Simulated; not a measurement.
**Ti3O4: a series of runs**

Aim: follow a series of runs on Ti3O4 and read the state that each reaches.

Method: DFT PBE+U, scalar-relativistic, plane waves, PAW.

### 1 The structure to begin with

Symmetry: Imm2, No. 44, orthorhombic system. The conventional cell has a = 4.174 Å, b = 4.321 Å, c = 8.463 Å, α = 90.00°, β = 90.00°, γ = 90.00°. Ti (site symmetry mm2) is surrounded by 6 O at 2.00 to 2.16 Å. Around Ti (site symmetry mm2) lie 6 O at 2.08 to 2.16 Å. Ti (site symmetry mm2) is surrounded by 6 O at 2.09 to 2.24 Å. O (site symmetry mm2) has 4 Ti at 2.00 to 2.16 Å as nearest neighbours. O (site symmetry mm2) has 5 Ti at 2.08 to 2.16 Å as nearest neighbours. O (site symmetry mm2) is surrounded by 4 Ti at 2.09 to 2.24 Å. O (site symmetry mm2) is surrounded by 5 Ti at 2.09 to 2.16 Å.

Coordinates:

```xyz
14
Lattice="4.1742 0.0000 0.0000 0.0000 4.3206 0.0000 0.0000 0.0000 8.4625" Properties=species:S:1:pos:R:3 pbc="T T T"
Ti    2.0871    0.0000    2.0714
Ti    0.0000    0.0000    4.2108
Ti    0.0000    2.1603    2.1739
O     2.0871    0.0000    0.0688
O     0.0000    0.0000    2.1315
O     0.0000    2.1603   -0.0623
O     0.0000    0.0000    6.3309
Ti    4.1742    2.1603    6.3027
Ti    2.0871    2.1603    8.4420
Ti    2.0871    4.3206    6.4051
O     4.1742    2.1603    4.3001
O     2.0871    2.1603    6.3628
O     2.0871    4.3206    4.1690
O     2.0871    2.1603   10.5622
```

### 2 Coarse mesh, to find the state of the open shells

File input.yaml:

```yaml
crystal:
  lattice:
    - [4.1742447533, 1.5466e-06, 0.0]
    - [-1.6008e-06, 4.3205603429, -1.0e-10]
    - [0.0, 2.0e-10, 8.462529416]
  atoms:
    - { symbol: Ti, position: [0.5, 0.0, 0.2447726483], spin: 1.0 }
    - { symbol: Ti, position: [0.0, 0.0, 0.4975761177], spin: 1.0 }
    - { symbol: Ti, position: [0.0, 0.5, 0.2568832398], spin: 1.0 }
    - { symbol: O, position: [0.5, 0.0, 0.0081327132] }
    - { symbol: O, position: [0.0, 0.0, 0.2518766409] }
    - { symbol: O, position: [0.0, 0.5, -0.0073568575] }
    - { symbol: O, position: [0.0, 0.0, 0.7481154979] }
    - { symbol: Ti, position: [1.0, 0.5, 0.7447726483], spin: -1.0 }
    - { symbol: Ti, position: [0.5, 0.5, 0.9975761177], spin: -1.0 }
    - { symbol: Ti, position: [0.5, 1.0, 0.7568832398], spin: -1.0 }
    - { symbol: O, position: [1.0, 0.5, 0.5081327132] }
    - { symbol: O, position: [0.5, 0.5, 0.7518766409] }
    - { symbol: O, position: [0.5, 1.0, 0.4926431425] }
    - { symbol: O, position: [0.5, 0.5, 1.2481154979] }
basis:
  ecutwfc: 420
  ecutrho_ratio: 4
kpoints:
  mp_grid: { grid: [4, 3, 2] }
hamiltonian:
  xc: pbe
  hubbard: { sites: [{ species: Ti, l: d, u_eff: 3.0 }] }
scf:
  occupations: { method: gaussian, width: 0.05 }
output:
  forces: true
  stress: true
  eigenvalues: true
  populations: true
  hubbard: { sites: [{ species: Ti, l: d }] }
magnetization:
  spin_polarized: true
```

Started as:

```sh
$ dft run input.yaml --threads 4 --pin off --max-ram 10240MiB --backend cpu --events-out ev --progress --plain --runs-dir out
```

The program printed (excerpt; [...] marks lines left out):

```text
Warning: RAYON_NUM_THREADS=4 ignored (pool sized by the plan → 4); use --threads N
Ti: projections on atomic orbitals take those of the free atom [Ne] 3s2 3p6 3d2 4s2, of charge +0.00 (hamiltonian.pseudopotentials.projection_atoms); the dataset's partial waves leave at most 4.1e-7 of an orbital's norm unspanned inside its sphere
O: projections on atomic orbitals take those of the free atom [He] 2s2 2p4, of charge +0.00 (hamiltonian.pseudopotentials.projection_atoms); the dataset's partial waves leave at most 1.9e-8 of an orbital's norm unspanned inside its sphere
[...]
Pseudopotentials: kind: paw
Pseudopotential: Ti, paw, valence charge 12, recommended cutoff 420 eV (normal), Ti.paw
Pseudopotential: O, paw, valence charge 6, recommended cutoff 420 eV (normal), O.paw
Functional definition: PBE
[...]
Crystal: 14 atoms, lattice volume = 152.622 Å³
Basis set: ecut = 420 eV, 2947 PW (Γ), exchange–correlation on 60×60×120 points (8 copies of the dense FFT grid, shifted against one another)
Bands: 77, of which v1, the nominal top of the filled ones, is band 60 counted from 1 (59 counted from 0)
Symmetry: 4 space group operations
Space group: Pmm2 (ITA 25), of the structure as read, at distance tolerance 5.3e-5 Å
Magnetic group: BNS 25.65 (UNI 163), of the structure as read, at distance tolerance 5.3e-5 Å
k-points: 12 of 24
[...]
Starting moments: Σ|m| = 6 μB on 6 of 14 sites
Starting magnetic order: antiferromagnet; a translation exchanges its spin sublattices: spin-degenerate at every k-point
[...]
WARN: an SCF from ferrimagnetic starting moments (1.00, 1.15, -1.00, 0.00, 0.00, 0.00, 0.00, 1.00, 1.15, -1.00, 0.00, 0.00, 0.00, 0.00 Bohr magnetons, atom by atom) was not made, by what the run has read of turns of its moments that order reads lower: the deck asks for what bars it, or [...]
  Ti2 d_3D dn     Tr n = 0.7205  λ = 0.106 0.124 0.150 0.164 0.177  [xz 1.00 (T2g 1.00) B1(1.00) | xy 1.00 (T2g 1.00) A2(1.00) | yz 1.00 (T2g 1.00) B2(1.00) | z2 0.80 (Eg 1.00) A1(1.00) | x2-y2 0.80 (Eg 1.00) A1(1.00)]
  Ti7 d_3D: site group C2v (mm2)
  Ti7 d_3D up     Tr n = 0.7284  λ = 0.094 0.122 0.142 0.164 0.207  [xy 1.00 (T2g 1.00) A2(1.00) | xz 1.00 (T2g 1.00) B1(1.00) | yz 1.00 (T2g 1.00) B2(1.00) | x2-y2 0.97 (Eg 1.00) A1(1.00) | z2 0.97 (Eg 1.00) A1(1.00)]
  Ti7 d_3D dn     Tr n = 1.7512  λ = 0.173 0.218 0.223 0.236 0.901  [x2-y2 0.99 (Eg 1.00) A1(1.00) | xz 1.00 (T2g 1.00) B1(1.00) | z2 0.99 (Eg 1.00) A1(1.00) | yz 1.00 (T2g 1.00) B2(1.00) | xy 1.00 (T2g 1.00) A2(1.00)]
  Ti8 d_3D: site group C2v (mm2)
  Ti8 d_3D up     Tr n = 0.6232  λ = 0.079 0.093 0.097 0.170 0.185  [yz 1.00 (T2g 1.00) B2(1.00) | xz 1.00 (T2g 1.00) B1(1.00) | xy 1.00 (T2g 1.00) A2(1.00) | z2 0.50 (Eg 1.00) A1(1.00) | x2-y2 0.50 (Eg 1.00) A1(1.00)]
  Ti8 d_3D dn     Tr n = 1.9183  λ = 0.115 0.181 0.202 0.651 0.769  [xy 1.00 (T2g 1.00) A2(1.00) | z2 0.63 (Eg 1.00) A1(1.00) | x2-y2 0.63 (Eg 1.00) A1(1.00) | xz 1.00 (T2g 1.00) B1(1.00) | yz 1.00 (T2g 1.00) B2(1.00)]
  Ti9 d_3D: site group C2v (mm2)
  Ti9 d_3D up     Tr n = 0.6680  λ = 0.098 0.107 0.123 0.164 0.177  [yz 1.00 (T2g 1.00) B2(1.00) | xz 1.00 (T2g 1.00) B1(1.00) | xy 1.00 (T2g 1.00) A2(1.00) | z2 0.82 (Eg 1.00) A1(1.00) | x2-y2 0.82 (Eg 1.00) A1(1.00)]
  Ti9 d_3D dn     Tr n = 1.7815  λ = 0.170 0.180 0.188 0.282 0.962  [xy 1.00 (T2g 1.00) A2(1.00) | z2 0.64 (Eg 1.00) A1(1.00) | x2-y2 0.64 (Eg 1.00) A1(1.00) | yz 1.00 (T2g 1.00) B2(1.00) | xz 1.00 (T2g 1.00) B1(1.00)]
  Tr n, λ and their labels are of the run-group-symmetrised matrices; stabiliser: 4 of 16 elements of G0×{1,Θ} (closed), max defect 1.7e-15 at τ = 2.1e-4
```

Caution: the run may have ended on a state that is not the lowest.

Wall time 67 s (4 threads of Intel Xeon 6975P-C (Granite Rapids), shared host); peak memory 1.3 GiB.

### 3 Coarse mesh, to find the state of the open shells

File input.yaml:

```yaml
crystal:
  lattice:
    - [2.0871215762, 2.1602809447, -4.231264708]
    - [2.0871231771, -2.1602793982, -4.2312647079]
    - [-8.3484895066, -3.0933e-06, 0.0]
  atoms:
    - { symbol: Ti, position: [-0.2447726483, -0.2447726483, -0.3723863241], spin: 1.0 }
    - { symbol: Ti, position: [-0.4975761177, -0.4975761177, -0.2487880589], spin: 1.0 }
    - { symbol: Ti, position: [0.2431167602, -0.7568832398, -0.1284416199], spin: 1.0 }
    - { symbol: O, position: [-0.0081327132, -0.0081327132, -0.2540663566] }
    - { symbol: O, position: [-0.2518766409, -0.2518766409, -0.1259383204] }
    - { symbol: O, position: [0.5073568575, -0.4926431425, 0.0036784287] }
    - { symbol: O, position: [-0.7481154979, -0.7481154979, -0.3740577489] }
    - { symbol: Ti, position: [-0.2447726483, -0.2447726483, 0.1276136759], spin: 1.0 }
    - { symbol: Ti, position: [-0.4975761177, -0.4975761177, 0.2512119411], spin: 1.0 }
    - { symbol: Ti, position: [0.2431167602, -0.7568832398, 0.3715583801], spin: 1.0 }
    - { symbol: O, position: [-0.0081327132, -0.0081327132, 0.2459336434] }
    - { symbol: O, position: [-0.2518766409, -0.2518766409, 0.3740616796] }
    - { symbol: O, position: [0.5073568575, -0.4926431425, 0.5036784287] }
    - { symbol: O, position: [-0.7481154979, -0.7481154979, 0.1259422511] }
basis:
  ecutwfc: 420
  ecutrho_ratio: 4
kpoints:
  mp_grid: { grid: [4, 4, 2] }
hamiltonian:
  xc: pbe
  hubbard: { sites: [{ species: Ti, l: d, u_eff: 3.0 }] }
scf:
  occupations: { method: gaussian, width: 0.05 }
output:
  forces: true
  stress: true
  eigenvalues: true
  populations: true
  hubbard: { sites: [{ species: Ti, l: d }] }
magnetization:
  spin_polarized: true
```

Started as:

```sh
$ dft run input.yaml --threads 4 --pin off --max-ram 10240MiB --backend cpu --events-out ev --progress --plain --runs-dir out
```

The program printed (excerpt; [...] marks lines left out):

```text
Warning: RAYON_NUM_THREADS=4 ignored (pool sized by the plan → 4); use --threads N
Ti: projections on atomic orbitals take those of the free atom [Ne] 3s2 3p6 3d2 4s2, of charge +0.00 (hamiltonian.pseudopotentials.projection_atoms); the dataset's partial waves leave at most 4.1e-7 of an orbital's norm unspanned inside its sphere
O: projections on atomic orbitals take those of the free atom [He] 2s2 2p4, of charge +0.00 (hamiltonian.pseudopotentials.projection_atoms); the dataset's partial waves leave at most 1.9e-8 of an orbital's norm unspanned inside its sphere
[...]
[... 4 set-up lines as earlier in the session ...]
[...]
Crystal: 14 atoms, lattice volume = 152.622 Å³
Basis set: ecut = 420 eV, 2979 PW (Γ), exchange–correlation on 72×72×120 points (8 copies of the dense FFT grid, shifted against one another)
[...]
WARN: an SCF from antiferromagnetic starting moments (-1.00, -1.13, 1.04, 0.00, 0.00, 0.00, 0.00, -1.00, 1.13, 1.04, 0.00, 0.00, 0.00, 0.00 Bohr magnetons, atom by atom) was not made, by what the run has read of turns of its moments that order reads lower: the deck asks for what bars it, [...]
  Ti8 d_3D: site group C2v (mm2); on the run's cell Cs (m)
  Ti8 d_3D up     Tr n = 1.9027  λ = 0.111 0.181 0.204 0.522 0.884  [xy 1.00 (T2g 1.00) A2(1.00)/A''(1.00) | z2 0.58 (Eg 1.00) A1(1.00)/A'(1.00) | x2-y2 0.58 (Eg 1.00) A1(1.00)/A'(1.00) | xz 1.00 (T2g 1.00) B1(1.00)/A'(1.00) | yz 1.00 (T2g 1.00) B2(1.00)/A''(1.00)]
  Ti8 d_3D dn     Tr n = 0.6342  λ = 0.082 0.098 0.099 0.169 0.187  [yz 0.99 (T2g 1.00) B2(0.99)/A''(1.00) | 2× xz 0.50 (T2g 1.00) B1(0.50)/A'(0.50) | x2-y2 0.57 (Eg 1.00) A1(1.00)/A'(1.00) | z2 0.57 (Eg 1.00) A1(1.00)/A'(1.00)]
  Ti9 d_3D: site group C2v (mm2); on the run's cell Cs (m)
  Ti9 d_3D up     Tr n = 1.7932  λ = 0.170 0.172 0.197 0.264 0.990  [x2-y2 0.68 (Eg 0.95) A1(0.95)/A'(1.00) | yz 0.64 (T2g 1.00) B2(0.64)/A''(1.00) | z2 0.72 (Eg 1.00) A1(1.00)/A'(1.00) | xz 0.95 (T2g 0.95) B1(0.95)/A'(1.00) | xy 0.64 (T2g 1.00) A2(0.64)/A''(1.00)]
  Ti9 d_3D dn     Tr n = 0.6611  λ = 0.074 0.112 0.135 0.162 0.178  [yz 0.53 (T2g 1.00) B2(0.53)/A''(1.00) | xz 0.99 (T2g 0.99) B1(0.99)/A'(1.00) | xy 0.53 (T2g 1.00) A2(0.53)/A''(1.00) | x2-y2 0.56 (Eg 0.99) A1(0.99)/A'(1.00) | z2 0.57 (Eg 1.00) A1(1.00)/A'(1.00)]
  Tr n, λ and their labels are of the run-group-symmetrised matrices; stabiliser: 2 of 8 elements of G0×{1,Θ} (closed), max defect 1.0e-6 at τ = 3.8e-4
```

Caution: the run may have ended on a state that is not the lowest.

Wall time 5.4 min (4 threads of Intel Xeon 6975P-C (Granite Rapids), shared host); peak memory 1.8 GiB.

### 4 Coarse mesh, to find the state of the open shells

File input.yaml:

```yaml
crystal:
  lattice:
    - [-2.0871231771, 2.160279398, -4.231264708]
    - [-2.0871231771, 2.1602793982, 4.2312647079]
    - [4.1742431524, 4.3205618895, -1.0e-10]
  atoms:
    - { symbol: Ti, position: [-0.4947726483, -0.0052273517, 0.25], spin: 1.0 }
    - { symbol: Ti, position: [-0.4975761177, 0.4975761177, 0.0], spin: 1.0 }
    - { symbol: Ti, position: [-0.0068832398, 0.5068832398, 0.25], spin: 1.0 }
    - { symbol: O, position: [-0.2581327132, -0.2418672868, 0.25] }
    - { symbol: O, position: [-0.2518766409, 0.2518766409, 0.0] }
    - { symbol: O, position: [0.2573568575, 0.2426431425, 0.25] }
    - { symbol: O, position: [-0.7481154979, 0.7481154979, 0.0] }
    - { symbol: Ti, position: [0.0052273517, 0.4947726483, 0.75], spin: 1.0 }
    - { symbol: Ti, position: [0.0024238823, 0.9975761177, 0.5], spin: 1.0 }
    - { symbol: Ti, position: [0.4931167602, 1.0068832398, 0.75], spin: 1.0 }
    - { symbol: O, position: [0.2418672868, 0.2581327132, 0.75] }
    - { symbol: O, position: [0.2481233591, 0.7518766409, 0.5] }
    - { symbol: O, position: [0.7573568575, 0.7426431425, 0.75] }
    - { symbol: O, position: [-0.2481154979, 1.2481154979, 0.5] }
basis:
  ecutwfc: 420
  ecutrho_ratio: 4
kpoints:
  mp_grid: { grid: [3, 3, 3] }
hamiltonian:
  xc: pbe
  hubbard: { sites: [{ species: Ti, l: d, u_eff: 3.0 }] }
scf:
  occupations: { method: gaussian, width: 0.05 }
output:
  forces: true
  stress: true
  eigenvalues: true
  populations: true
  hubbard: { sites: [{ species: Ti, l: d }] }
magnetization:
  spin_polarized: true
```

Started as:

```sh
$ dft run input.yaml --threads 4 --pin off --max-ram 10240MiB --backend cpu --events-out ev --progress --plain --runs-dir out
```

The program printed (excerpt; [...] marks lines left out):

```text
Warning: RAYON_NUM_THREADS=4 ignored (pool sized by the plan → 4); use --threads N
Ti: projections on atomic orbitals take those of the free atom [Ne] 3s2 3p6 3d2 4s2, of charge +0.00 (hamiltonian.pseudopotentials.projection_atoms); the dataset's partial waves leave at most 4.1e-7 of an orbital's norm unspanned inside its sphere
O: projections on atomic orbitals take those of the free atom [He] 2s2 2p4, of charge +0.00 (hamiltonian.pseudopotentials.projection_atoms); the dataset's partial waves leave at most 1.9e-8 of an orbital's norm unspanned inside its sphere
[...]
[... 4 set-up lines as earlier in the session ...]
[...]
Crystal: 14 atoms, lattice volume = 152.622 Å³
Basis set: ecut = 420 eV, 2975 PW (Γ), exchange–correlation on 72×72×90 points (8 copies of the dense FFT grid, shifted against one another)
[...]
WARN: an SCF from ferrimagnetic starting moments (-1.00, -1.20, 1.09, 0.00, 0.00, 0.00, 0.00, -1.00, 1.20, 1.09, 0.00, 0.00, 0.00, 0.00 Bohr magnetons, atom by atom) was not made, by what the run has read of turns of its moments that order reads lower: the deck asks for what bars it, or [...]
  Ti8 d_3D: site group C2v (mm2); on the run's cell C2 (2)
  Ti8 d_3D up     Tr n = 1.9388  λ = 0.108 0.181 0.201 0.623 0.825  [xy 1.00 (T2g 1.00) A2(1.00)/A(1.00) | z2 0.58 (Eg 1.00) A1(1.00)/A(1.00) | x2-y2 0.58 (Eg 1.00) A1(1.00)/A(1.00) | xz 1.00 (T2g 1.00) B1(1.00)/B(1.00) | yz 1.00 (T2g 1.00) B2(1.00)/B(1.00)]
  Ti8 d_3D dn     Tr n = 0.6144  λ = 0.077 0.090 0.096 0.167 0.185  [xz 0.99 (T2g 1.00) B1(0.99)/B(1.00) | 2× xy 0.50 (T2g 1.00) A2(0.50)/A(0.50) | x2-y2 0.57 (Eg 1.00) A1(1.00)/A(1.00) | z2 0.57 (Eg 1.00) A1(1.00)/A(1.00)]
  Ti9 d_3D: site group C2v (mm2); on the run's cell C2 (2)
  Ti9 d_3D up     Tr n = 1.8156  λ = 0.174 0.200 0.203 0.245 0.993  [x2-y2 0.90 (Eg 1.00) A1(1.00)/A(1.00) | 2× yz 0.50 (T2g 0.50) A1(0.50)/A(0.50) | xz 1.00 (T2g 1.00) B1(1.00)/B(1.00) | xy 1.00 (T2g 1.00) A2(1.00)/A(1.00)]
  Ti9 d_3D dn     Tr n = 0.6325  λ = 0.082 0.086 0.123 0.163 0.179  [2× xy 0.50 (T2g 1.00) A2(0.50)/A(0.50) | yz 1.00 (T2g 1.00) B2(1.00)/B(1.00) | x2-y2 0.72 (Eg 1.00) A1(1.00)/A(1.00) | z2 0.72 (Eg 1.00) A1(1.00)/A(1.00)]
  Tr n, λ and their labels are of the run-group-symmetrised matrices; stabiliser: 4 of 8 elements of G0×{1,Θ} (closed), max defect 2.4e-15 at τ = 1.9e-3
```

Caution: the run may have ended on a state that is not the lowest.

Run time: 2.9 min. Hardware: 4 threads of Intel Xeon 6975P-C (Granite Rapids), shared host; peak memory 1.4 GiB.

### 5 Coarse mesh, to find the state of the open shells

input.yaml: that of step 4 with these lines changed.

```diff
@@ -13,5 +13,5 @@
     - { symbol: O, position: [-0.7481154979, 0.7481154979, 0.0] }
-    - { symbol: Ti, position: [0.0052273517, 0.4947726483, 0.75], spin: 1.0 }
-    - { symbol: Ti, position: [0.0024238823, 0.9975761177, 0.5], spin: 1.0 }
-    - { symbol: Ti, position: [0.4931167602, 1.0068832398, 0.75], spin: 1.0 }
+    - { symbol: Ti, position: [0.0052273517, 0.4947726483, 0.75], spin: -1.0 }
+    - { symbol: Ti, position: [0.0024238823, 0.9975761177, 0.5], spin: -1.0 }
+    - { symbol: Ti, position: [0.4931167602, 1.0068832398, 0.75], spin: -1.0 }
     - { symbol: O, position: [0.2418672868, 0.2581327132, 0.75] }
```

Started as:

```sh
$ dft run input.yaml --threads 4 --pin off --max-ram 10240MiB --backend cpu --events-out ev --progress --plain --runs-dir out
```

The program printed (excerpt; [...] marks lines left out):

```text
Warning: RAYON_NUM_THREADS=4 ignored (pool sized by the plan → 4); use --threads N
Ti: projections on atomic orbitals take those of the free atom [Ne] 3s2 3p6 3d2 4s2, of charge +0.00 (hamiltonian.pseudopotentials.projection_atoms); the dataset's partial waves leave at most 4.1e-7 of an orbital's norm unspanned inside its sphere
O: projections on atomic orbitals take those of the free atom [He] 2s2 2p4, of charge +0.00 (hamiltonian.pseudopotentials.projection_atoms); the dataset's partial waves leave at most 1.9e-8 of an orbital's norm unspanned inside its sphere
[...]
[... 4 set-up lines as earlier in the session ...]
[...]
Crystal: 14 atoms, lattice volume = 152.622 Å³
Basis set: ecut = 420 eV, 2975 PW (Γ), exchange–correlation on 72×72×90 points (8 copies of the dense FFT grid, shifted against one another)
[...]
WARN: an SCF from antiferromagnetic starting moments (1.00, 1.22, -1.00, 0.00, 0.00, 0.00, 0.00, 1.00, -1.22, -1.00, 0.00, 0.00, 0.00, 0.00 Bohr magnetons, atom by atom) was not made, by what the run has read of turns of its moments that order reads lower: the deck asks for what bars it, [...]
  Ti7 d_3D dn     Tr n = 1.7138  λ = 0.165 0.168 0.187 0.227 0.966  [3× xz 0.33 (T2g 0.66) A1(0.34)/B(0.66) | z2 0.96 (Eg 0.98) A1(0.98)/A(0.98) | xy 1.00 (T2g 1.00) A2(1.00)/A(1.00)]
  Ti8 d_3D: site group C2v (mm2); on the run's cell C2 (2)
  Ti8 d_3D up     Tr n = 0.6150  λ = 0.086 0.091 0.093 0.165 0.181  [3× xy 0.33 (T2g 1.00) A2(0.33)/B(0.67) | 2× x2-y2 0.50 (Eg 1.00) A1(1.00)/A(1.00)]
  Ti8 d_3D dn     Tr n = 1.9579  λ = 0.107 0.181 0.199 0.707 0.764  [xy 1.00 (T2g 1.00) A2(1.00)/A(1.00) | 2× x2-y2 0.50 (Eg 1.00) A1(1.00)/A(1.00) | yz 1.00 (T2g 1.00) B2(1.00)/B(1.00) | xz 1.00 (T2g 1.00) B1(1.00)/B(1.00)]
  Ti9 d_3D: site group C2v (mm2); on the run's cell C2 (2)
  Ti9 d_3D up     Tr n = 0.7019  λ = 0.090 0.128 0.135 0.166 0.183  [xy 0.98 (T2g 0.99) A2(0.98)/A(0.99) | 2× yz 0.48 (T2g 0.97) B2(0.48)/B(0.96) | 2× z2 0.49 (Eg 0.96) A1(0.96)/A(0.97)]
  Ti9 d_3D dn     Tr n = 1.7493  λ = 0.168 0.186 0.198 0.229 0.968  [3× xz 0.33 (Eg 0.63) A1(0.63)/A(0.64) | yz 0.89 (T2g 0.91) B2(0.89)/B(0.90) | xy 1.00 (T2g 1.00) A2(1.00)/A(1.00)]
  Tr n, λ and their labels are of the run-group-symmetrised matrices; stabiliser: 2 of 8 elements of G0×{1,Θ} (closed), max defect 1.6e-5 at τ = 4.5e-3
```

Caution: the run may have ended on a state that is not the lowest.

Run time: 53 s. Hardware: 4 threads of Intel Xeon 6975P-C (Granite Rapids), shared host; peak memory 1.3 GiB.

### 6 Results

| step | level | volume (Å³/atom) | pressure (GPa) | gap on the mesh (eV) | largest spin moment (μB) | time |
| --- | --- | --- | --- | --- | --- | --- |
| 2 | PBE+U, scalar-relativistic | 10.902 | 1.1 | metal | 0.89 | 67 s |
| 3 | PBE+U, scalar-relativistic | 10.902 | 3.2 | metal | 0.88 | 5.4 min |
| 4 | PBE+U, scalar-relativistic | 10.902 | 3.8 | metal | 0.91 | 2.9 min |
| 5 | PBE+U, scalar-relativistic | 10.902 | 1.6 | 0.67 | 0.93 | 53 s |

Each row holds for the state that its run reached, which need not be the ground state, so the rows aren't joined into a trend here.
